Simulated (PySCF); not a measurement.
# C2H3NSi (SMILES N#C[C][SiH3]) at UBP86/6-31G(d) (spherical functions)

What is the vertical ionisation energy of C2H3NSi at UBP86/6-31G* (spherical functions)? The job is set up through a Python script.

The results are computed with PySCF 2.14.0.

## Step 1: Starting point

C2H3NSi: 7 atoms, total charge 0, spin state triplet. As SMILES, `N#C[C][SiH3]`. The coordinates come from a GFN2-xTB relaxation.

Bond lengths: N1–C2 1.188 Å, C2–C3 1.292 Å, C3–Si4 1.827 Å, Si4–H5 1.465 Å, Si4–H6 1.465 Å, Si4–H7 1.465 Å. Angles: N1–C2–C3 179.8°, C2–C3–Si4 179.5°, C3–Si4–H5 107.6°, C3–Si4–H6 107.6°, C3–Si4–H7 107.5°, H5–Si4–H6 111.3°, H5–Si4–H7 111.3°, H6–Si4–H7 111.3°.

## Step 2: A single-point energy at UBP86/6-31G(d) (spherical functions)

File input.py:

```python
from pyscf import gto, dft

mol = gto.Mole()
mol.atom = '''
N      1.767780    -2.046510     1.663930
C      1.105540    -1.279570     1.043060
C      0.389550    -0.442360     0.367860
Si    -0.630420     0.729400    -0.593680
H      0.271350     1.723710    -1.179810
H     -1.580440     1.353400     0.330650
H     -1.323360    -0.038070    -1.632000
'''
mol.spin = 2
mol.charge = 0
mol.max_memory = 1860
mol.verbose = 3
mol.basis = '6-31g*'
mol.build()

mf = dft.UKS(mol)
mf.xc = 'bp86'
mf.conv_tol = 1e-10
mf.grids.level = 3
mf.kernel()
if not mf.converged:
    mf = mf.newton().run(mf.mo_coeff, mf.mo_occ)

e_final = mf.e_tot
print(f'total energy: {e_final:.8f} hartree')
```

On the command line:

```sh
$ OMP_NUM_THREADS=1 python input.py
```

The program printed:

```text
WARN: HOMO -0.239629003742897 >= LUMO -0.239656955680298

converged SCF energy = -422.133834935698  <S^2> = 2.023495  2S+1 = 3.0156227
total energy: -422.13383494 hartree
```

It took 9.6 s on 1 thread of Arm Neoverse V1, shared host; peak memory 0.32 GiB.

## Step 3: The doublet cation, same level

File mol.xyz:

```xyz
7

N      1.767780    -2.046510     1.663930
C      1.105540    -1.279570     1.043060
C      0.389550    -0.442360     0.367860
Si    -0.630420     0.729400    -0.593680
H      0.271350     1.723710    -1.179810
H     -1.580440     1.353400     0.330650
H     -1.323360    -0.038070    -1.632000
```

File input.py:

```python
from pyscf import gto, dft

mol = gto.Mole()
mol.atom = 'mol.xyz'
mol.verbose = 3
mol.basis = '6-31g*'
mol.spin = 1
mol.max_memory = 1860
mol.charge = 1
mol.build()

mf = dft.UKS(mol)
mf.xc = 'bp86'
mf.conv_tol = 1e-10
mf.grids.level = 3
mf.kernel()
if not mf.converged:
    mf = mf.newton().run(mf.mo_coeff, mf.mo_occ)

e_tot = mf.e_tot
print('E = %.10f Eh' % e_tot)
```

On the command line:

```sh
$ OMP_NUM_THREADS=1 python input.py
```

The program printed:

```text
converged SCF energy = -421.780848293685  <S^2> = 0.76067494  2S+1 = 2.0106466
E = -421.7808482937 Eh
```

Run time: 19 s. Hardware: 1 thread of Arm Neoverse V1, shared host; peak memory 0.32 GiB.

## Step 4: Summary of results

At UBP86/6-31G* (spherical functions):

| quantity | value |
| --- | --- |
| triplet C2H3NSi: total energy | -422.13383 Eh |
| triplet C2H3NSi: dipole moment | 3.48 D |
| triplet C2H3NSi: HOMO energy (highest over α and β) | -6.21 eV |
| triplet C2H3NSi: LUMO energy (lowest over α and β) | -4.45 eV |
| triplet C2H3NSi: ⟨S²⟩ | 2.023 |
| doublet cation: total energy | -421.78085 Eh |
| doublet cation: HOMO energy (highest over α and β) | -13.11 eV |
| doublet cation: LUMO energy (lowest over α and β) | -12.88 eV |
| doublet cation: ⟨S²⟩ | 0.761 |
| vertical ionisation energy (to the doublet cation) | 9.605 eV |

Removing an electron at fixed nuclei costs 9.61 eV (222 kcal/mol). Mulliken charges (doublet cation) run from -0.13 on N1 to +0.36 on C2.
